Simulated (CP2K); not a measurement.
# PM3 run of CH2AlFO (SMILES O=[CH][AlH][F]), part 2 of 2

CP2K 2026.2. Earlier steps stand in the parts before.

### 3 The triplet

File molecule.xyz:

```xyz
6

O     -0.111930     1.534050     0.033560
C     -0.167090     0.688860    -0.850780
Al     0.123490    -0.746110     0.515220
F      0.237740    -2.378190     0.302150
H     -0.329370     1.036620    -1.888830
H      0.247170    -0.135230     1.888680
```

File cp2k_ase.py:

```python
import numpy as np
from ase.io import read
from ase.calculators.cp2k import CP2K

atoms = read("molecule.xyz")
atoms.set_cell([10.6, 13.9, 13.8])
atoms.center()
template = """
&FORCE_EVAL
   METHOD QS
   &DFT
      MULTIPLICITY 3
      UKS T
      &QS
         METHOD PM3
         EPS_DEFAULT 1.0E-10
         &SE
            &COULOMB
               CUTOFF [angstrom] 50
               RC_RANGE [angstrom] 0
            &END COULOMB
            &EXCHANGE
               CUTOFF [angstrom] 50
               RC_RANGE [angstrom] 0
            &END EXCHANGE
         &END SE
      &END QS
      ! no periodic images
      &POISSON
         PERIODIC NONE
         POISSON_SOLVER ANALYTIC
      &END POISSON
      &SCF
         SCF_GUESS ATOMIC
         EPS_SCF 1.0E-06
         MAX_SCF 80
         ADDED_MOS 2
         &DIAGONALIZATION
            ALGORITHM STANDARD
         &END DIAGONALIZATION
         &MIXING
            METHOD DIRECT_P_MIXING
            ALPHA 0.4
         &END MIXING
      &END SCF
      ! extra output
      &PRINT
         &MOMENTS
            PERIODIC F
            REFERENCE COM
            MAX_MOMENT 1
         &END MOMENTS
         &MO ON
            ENERGIES T
            OCCUPATION_NUMBERS T
            NDIGITS 6
            &EACH
               QS_SCF 0
            &END EACH
            ADD_LAST NUMERIC
         &END MO
         &HIRSHFELD OFF
         &END HIRSHFELD
      &END PRINT
   &END DFT
   ! structure
   &SUBSYS
   &END SUBSYS
&END FORCE_EVAL
"""
calc = CP2K(command="cp2k.psmp -s", label="qs", inp=template, basis_set=None, basis_set_file=None, potential_file=None, pseudo_potential=None, xc=None, cutoff=None, max_scf=None, charge=None, uks=False,
            force_eval_method=None, print_level="LOW", poisson_solver=None, stress_tensor=False)
atoms.calc = calc
print("E / eV:", round(atoms.get_potential_energy(), 6))
forces = atoms.get_forces()
print(np.array2string(forces, precision=5, suppress_small=True))
print("largest force / (eV/A): %.4f" % np.linalg.norm(forces, axis=1).max())
```

Command:

```sh
$ OMP_NUM_THREADS=1 python cp2k_ase.py
```

Standard output:

```text
E / eV: -932.838731
[[-0.25282 -1.24834 -2.52372]
 [ 0.00131  3.48587  1.80593]
 [ 0.02514 -1.28904 -0.46821]
 [ 0.03736 -0.5808  -0.11021]
 [ 0.0771  -0.69577  0.23716]
 [ 0.11191  0.32808  1.05906]]
largest force / (eV/A): 3.9259
```

qs.out:

```text
CP2K| version string:                                       CP2K version 2026.2
 CP2K| Input file name                                                    qs.inp

 GLOBAL| Basis set file name                                           BASIS_SET
 GLOBAL| Potential file name                                           POTENTIAL
 GLOBAL| Coordinate file name                                      __STD_INPUT__
 GLOBAL| Method name                                                        CP2K
 GLOBAL| Project name                                                         qs
 GLOBAL| Run type                                                   ENERGY_FORCE
 GLOBAL| FFT library                                                       FFTW3
 GLOBAL| Diagonalization library                                       ScaLAPACK
 GLOBAL| Global print level                                                  LOW
 GLOBAL| Total number of message passing processes                             1
 GLOBAL| Number of threads for this process                                    1
 GLOBAL| CPU model name                                                  UNKNOWN

 GENERATE|  Preliminary Number of Bonds generated:                             0
 GENERATE|  Achieved consistency in connectivity generation.

 *** WARNING in qs_kind_types.F:2264 :: Information provided in the input ***
 *** file regarding BASIS for KIND <O> will be ignored!                   ***

 *** WARNING in qs_kind_types.F:2264 :: Information provided in the input ***
 *** file regarding BASIS for KIND <C> will be ignored!                   ***

 *** WARNING in qs_kind_types.F:2264 :: Information provided in the input ***
 *** file regarding BASIS for KIND <Al> will be ignored!                  ***

 *** WARNING in qs_kind_types.F:2264 :: Information provided in the input ***
 *** file regarding BASIS for KIND <F> will be ignored!                   ***

 *** WARNING in qs_kind_types.F:2264 :: Information provided in the input ***
 *** file regarding BASIS for KIND <H> will be ignored!                   ***

                                   2008 - 2015

 SEMIEMPIRICAL|                             Coulomb Integral cutoff/taper values
 SEMIEMPIRICAL| Cutoff [a.u.]                                             94.486
 SEMIEMPIRICAL| Taper  [a.u.]                                             94.486
 SEMIEMPIRICAL| Range  [a.u.]                                              0.000

 SEMIEMPIRICAL|                            Exchange Integral cutoff/taper values
 SEMIEMPIRICAL| Cutoff [a.u.]                                             94.486
 SEMIEMPIRICAL| Taper  [a.u.]                                             94.486
 SEMIEMPIRICAL| Range  [a.u.]                                              0.000

 TOTAL NUMBERS AND MAXIMUM NUMBERS

  Total number of            - Atomic kinds:                                   5
                             - Atoms:                                          6
                             - Shell sets:                                    10
                             - Shells:                                        10
                             - Primitive Cartesian functions:                 60
                             - Cartesian basis functions:                     18
                             - Spherical basis functions:                     18

  Maximum angular momentum of the orbital basis functions:                     1

 SCF PARAMETERS         Density guess:                                    ATOMIC
                        --------------------------------------------------------
                        max_scf:                                              80
                        max_scf_history:                                       0
                        max_diis:                                              4
                        --------------------------------------------------------
                        eps_scf:                                        1.00E-06
                        eps_scf_history:                                0.00E+00
                        eps_diis:                                       1.00E-01
                        eps_eigval:                                     1.00E-05
                        --------------------------------------------------------
                        level_shift [a.u.]:                             0.000000
                        added MOs                                         2    2
                        --------------------------------------------------------
                        Mixing method:                           DIRECT_P_MIXING
                        --------------------------------------------------------
                        No outer SCF

 Extrapolation method: initial_guess

 Spin 1

 Number of electrons:                                                         12
 Number of occupied orbitals:                                                 12
 Number of molecular orbitals:                                                14

 Spin 2

 Number of electrons:                                                         10
 Number of occupied orbitals:                                                 10
 Number of molecular orbitals:                                                12

 Number of orbital functions:                                                 18
 Number of independent orbital functions:                                     18

 SCF WAVEFUNCTION OPTIMIZATION

  Step     Update method      Time    Convergence         Total energy    Change
  ------------------------------------------------------------------------------
     1 P_Mix/Diag. 0.40E+00    0.0     0.39663685       -30.3777723953 -3.04E+01
     2 P_Mix/Diag. 0.40E+00    0.0     0.28505506       -31.6692464402 -1.29E+00
     3 P_Mix/Diag. 0.40E+00    0.0     0.17104022       -32.5895616589 -9.20E-01
     4 P_Mix/Diag. 0.40E+00    0.0     0.13095747       -33.2107657203 -6.21E-01
     5 P_Mix/Diag. 0.40E+00    0.0     0.10918213       -33.6131610342 -4.02E-01
     6 P_Mix/Diag. 0.40E+00    0.0     0.08982518       -33.8670230687 -2.54E-01
     7 DIIS/Diag.  0.44E-02    0.0     0.16350258       -34.0246440432 -1.58E-01
     8 P_Mix/Diag. 0.40E+00    0.0     0.03887570       -34.2752788674 -2.51E-01
     9 DIIS/Diag.  0.33E-02    0.0     0.04208932       -34.2756366366 -3.58E-04
    10 DIIS/Diag.  0.78E-02    0.0     0.02291695       -34.2771174344 -1.48E-03
    11 DIIS/Diag.  0.82E-02    0.0     0.00535206       -34.2764064763  7.11E-04
    12 DIIS/Diag.  0.82E-02    0.0     0.00120071       -34.2765705003 -1.64E-04
    13 DIIS/Diag.  0.82E-02    0.0     0.16482376       -34.2765344013  3.61E-05
    14 P_Mix/Diag. 0.40E+00    0.0     0.00988014       -34.2808796177 -4.35E-03
    15 DIIS/Diag.  0.66E-03    0.0     0.01843603       -34.2809201767 -4.06E-05
    16 DIIS/Diag.  0.15E-02    0.0     0.01461391       -34.2810922228 -1.72E-04
    17 DIIS/Diag.  0.18E-02    0.0     0.00569382       -34.2809766308  1.16E-04
    18 DIIS/Diag.  0.15E-02    0.0     0.00476946       -34.2810429741 -6.63E-05
    19 DIIS/Diag.  0.17E-02    0.0     0.03679781       -34.2809950395  4.79E-05
    20 DIIS/Diag.  0.18E-03    0.0     0.00067707       -34.2811921148 -1.97E-04
    21 DIIS/Diag.  0.81E-04    0.0     0.00107305       -34.2811929634 -8.49E-07
    22 DIIS/Diag.  0.58E-04    0.0     0.00035319       -34.2811934227 -4.59E-07
    23 DIIS/Diag.  0.51E-04    0.0     0.00041250       -34.2811935371 -1.14E-07
    24 DIIS/Diag.  0.47E-04    0.0     0.00029768       -34.2811936454 -1.08E-07
    25 DIIS/Diag.  0.43E-04    0.0     0.00176336       -34.2811937097 -6.43E-08
    26 DIIS/Diag.  0.19E-04    0.0     0.00101968       -34.2811939827 -2.73E-07
    27 DIIS/Diag.  0.10E-04    0.0     0.00035213       -34.2811940506 -6.79E-08
    28 DIIS/Diag.  0.60E-05    0.0     0.00007911       -34.2811940600 -9.42E-09
    29 DIIS/Diag.  0.35E-05    0.0     0.00003905       -34.2811940616 -1.62E-09
    30 DIIS/Diag.  0.19E-05    0.0     0.00003208       -34.2811940627 -1.06E-09
    31 DIIS/Diag.  0.13E-05    0.0     0.00001053       -34.2811940630 -2.78E-10
    32 DIIS/Diag.  0.12E-05    0.0     0.00000289       -34.2811940630 -2.75E-11
    33 DIIS/Diag.  0.12E-05    0.0     0.00000230       -34.2811940630 -4.66E-12
    34 DIIS/Diag.  0.12E-05    0.0     0.00000165       -34.2811940630 -2.14E-11
    35 DIIS/Diag.  0.11E-05    0.0     0.00000317       -34.2811940630 -1.18E-11
    36 DIIS/Diag.  0.11E-05    0.0     0.00000213       -34.2811940630 -2.27E-11
    37 DIIS/Diag.  0.11E-05    0.0     0.00000162       -34.2811940630  4.60E-12
    38 DIIS/Diag.  0.11E-05    0.0     0.00000148       -34.2811940631 -1.09E-11
    39 DIIS/Diag.  0.11E-05    0.0     0.00000145       -34.2811940631 -9.12E-12
    40 DIIS/Diag.  0.11E-05    0.0     0.00000103       -34.2811940631 -8.64E-12
    41 DIIS/Diag.  0.11E-05    0.0     0.00000134       -34.2811940631 -5.46E-12
    42 DIIS/Diag.  0.10E-05    0.0     0.00000127       -34.2811940631 -7.73E-12
    43 DIIS/Diag.  0.10E-05    0.0     0.00000122       -34.2811940631 -7.11E-12
    44 DIIS/Diag.  0.10E-05    0.0     0.00000117       -34.2811940631 -6.61E-12
    45 DIIS/Diag.  0.99E-06    0.0     0.00000121       -34.2811940631 -6.20E-12
    46 DIIS/Diag.  0.98E-06    0.0     0.00000117       -34.2811940631 -6.33E-12
    47 DIIS/Diag.  0.97E-06    0.0     0.00000115       -34.2811940631 -6.03E-12
    48 DIIS/Diag.  0.95E-06    0.0     0.00000113       -34.2811940631 -5.78E-12
    49 DIIS/Diag.  0.94E-06    0.0     0.00000112       -34.2811940631 -5.61E-12
    50 DIIS/Diag.  0.92E-06    0.0     0.00000110       -34.2811940631 -5.45E-12
    51 DIIS/Diag.  0.91E-06    0.0     0.00000108       -34.2811940631 -5.27E-12
    52 DIIS/Diag.  0.90E-06    0.0     0.00000107       -34.2811940631 -5.09E-12
    53 DIIS/Diag.  0.88E-06    0.0     0.00000105       -34.2811940631 -4.93E-12
    54 DIIS/Diag.  0.87E-06    0.0     0.00000104       -34.2811940632 -4.80E-12
    55 DIIS/Diag.  0.86E-06    0.0     0.00000102       -34.2811940632 -4.63E-12
    56 DIIS/Diag.  0.85E-06    0.0     0.00000100       -34.2811940632 -4.48E-12
    57 DIIS/Diag.  0.83E-06    0.0     0.00000099       -34.2811940632 -4.36E-12

  *** SCF run converged in    57 steps ***

  Core-core repulsion energy [eV]:                            985.27721201815018
  Core Hamiltonian energy [eV]:                             -1548.26796134360711
  Two-electron integral energy [eV]:                         -739.69596277680182
  Electronic energy [eV]:                                   -1918.11594273200808

  Total energy [eV]:                                         -932.83873071385767

  Atomic reference energy [eV]:                               929.87878416331284
  Heat of formation [kcal/mol]:                               -68.25799441677208

 MO| ALPHA EIGENVALUES AND OCCUPATION NUMBERS
 MO|
 MO|  Index      Eigenvalue [a.u.]        Eigenvalue [eV]             Occupation
 MO|      1              -1.492892             -40.623668               1.000000
 MO|      2              -0.918150             -24.984126               1.000000
 MO|      3              -0.731228             -19.897732               1.000000
 MO|      4              -0.705904             -19.208619               1.000000
 MO|      5              -0.654973             -17.822731               1.000000
 MO|      6              -0.640506             -17.429047               1.000000
[... 6 lines of this table left out ...]
 MO|     13              -0.073975              -2.012953               0.000000
 MO|     14              -0.044113              -1.200363               0.000000
 MO| Sum:                                                              12.000000
 MO| E(Fermi):           -0.316043 a.u.         -8.599964 eV
 MO| Band gap:            0.242068 a.u.          6.587011 eV

 MO| BETA EIGENVALUES AND OCCUPATION NUMBERS
 MO|
 MO|  Index      Eigenvalue [a.u.]        Eigenvalue [eV]             Occupation
 MO|      1              -1.484075             -40.383748               1.000000
 MO|      2              -0.895408             -24.365284               1.000000
 MO|      3              -0.707313             -19.246957               1.000000
 MO|      4              -0.680280             -18.511361               1.000000
 MO|      5              -0.614711             -16.727126               1.000000
 MO|      6              -0.607058             -16.518897               1.000000
[... 4 lines of this table left out ...]
 MO|     11              -0.108010              -2.939109               0.000000
 MO|     12              -0.081663              -2.222159               0.000000
 MO| Sum:                                                              10.000000
 MO| E(Fermi):           -0.391228 a.u.        -10.645853 eV
 MO| Band gap:            0.283218 a.u.          7.706745 eV

 SE_DIPOLE| Dipole type                                             non-periodic
 SE_DIPOLE| Moment [a.u.]           0.34783144      -1.84298827       1.51843122
 SE_DIPOLE| Moment [Debye]          0.88409925      -4.68440849       3.85946684
 SE_DIPOLE| Derivative [a.u.]       0.00000000       0.00000000       0.00000000

 ENERGY| Total FORCE_EVAL ( QS ) energy [hartree]            -34.281194063168321

 -------------------------------------------------------------------------------
 -                                                                             -
 -                                T I M I N G                                  -
 -                                                                             -
 -------------------------------------------------------------------------------
 SUBROUTINE                       CALLS  ASD         SELF TIME        TOTAL TIME
                                MAXIMUM       AVERAGE  MAXIMUM  AVERAGE  MAXIMUM
 CP2K                                 1  1.0    0.088    0.088    0.310    0.310
 qs_forces                            1  2.0    0.000    0.000    0.206    0.206
 qs_energies                          1  3.0    0.000    0.000    0.202    0.202
 scf_env_do_scf                       1  4.0    0.000    0.000    0.199    0.199
 scf_env_do_scf_inner_loop           57  5.0    0.005    0.005    0.199    0.199
 qs_scf_new_mos                      57  6.0    0.001    0.001    0.148    0.148
 calculate_dm_sparse                114  7.0    0.001    0.001    0.100    0.100
 cp_dbcsr_plus_fm_fm_t              114  8.0    0.002    0.002    0.098    0.098
 dbcsr_multiply_generic             114  9.0    0.005    0.005    0.075    0.075
 make_m2s                           228 10.0    0.003    0.003    0.038    0.038
 qs_ks_update_qs_env                 57  6.0    0.000    0.000    0.037    0.037
 rebuild_ks_matrix                   58  6.9    0.000    0.000    0.036    0.036
 build_se_fock_matrix                58  7.9    0.001    0.001    0.036    0.036
 build_fock_matrix_coulomb           58  8.9    0.005    0.005    0.028    0.028
 dbcsr_finalize                    1989 11.2    0.006    0.006    0.023    0.023
 -------------------------------------------------------------------------------

 -------------------------------------------------------------------------------
```

It took 1.6 s on 1 thread of Arm Neoverse N1, shared host; peak memory 0.13 GiB.

### 4 Outcome

What follows sums up all 2 parts.

Level: PM3.

| quantity | value |
| --- | --- |
| singlet: total energy | -34.29792 Eh |
| singlet: dipole moment | 1.34 D |
| singlet: HOMO energy | -9.15 eV |
| singlet: LUMO energy | -2.29 eV |
| singlet: HOMO–LUMO gap | 6.87 eV |
| singlet: heat of formation | -78.8 kcal/mol |
| triplet: total energy | -34.28119 Eh |
| triplet: dipole moment | 6.13 D |
| triplet: HOMO energy (highest over α and β) | -8.60 eV |
| triplet: LUMO energy (lowest over α and β) | -2.94 eV |
| triplet: heat of formation | -68.3 kcal/mol |
| vertical energy of the triplet above the singlet | 0.455 eV |

In words: At this shape the triplet lies 0.46 eV (10.5 kcal/mol) above the singlet.
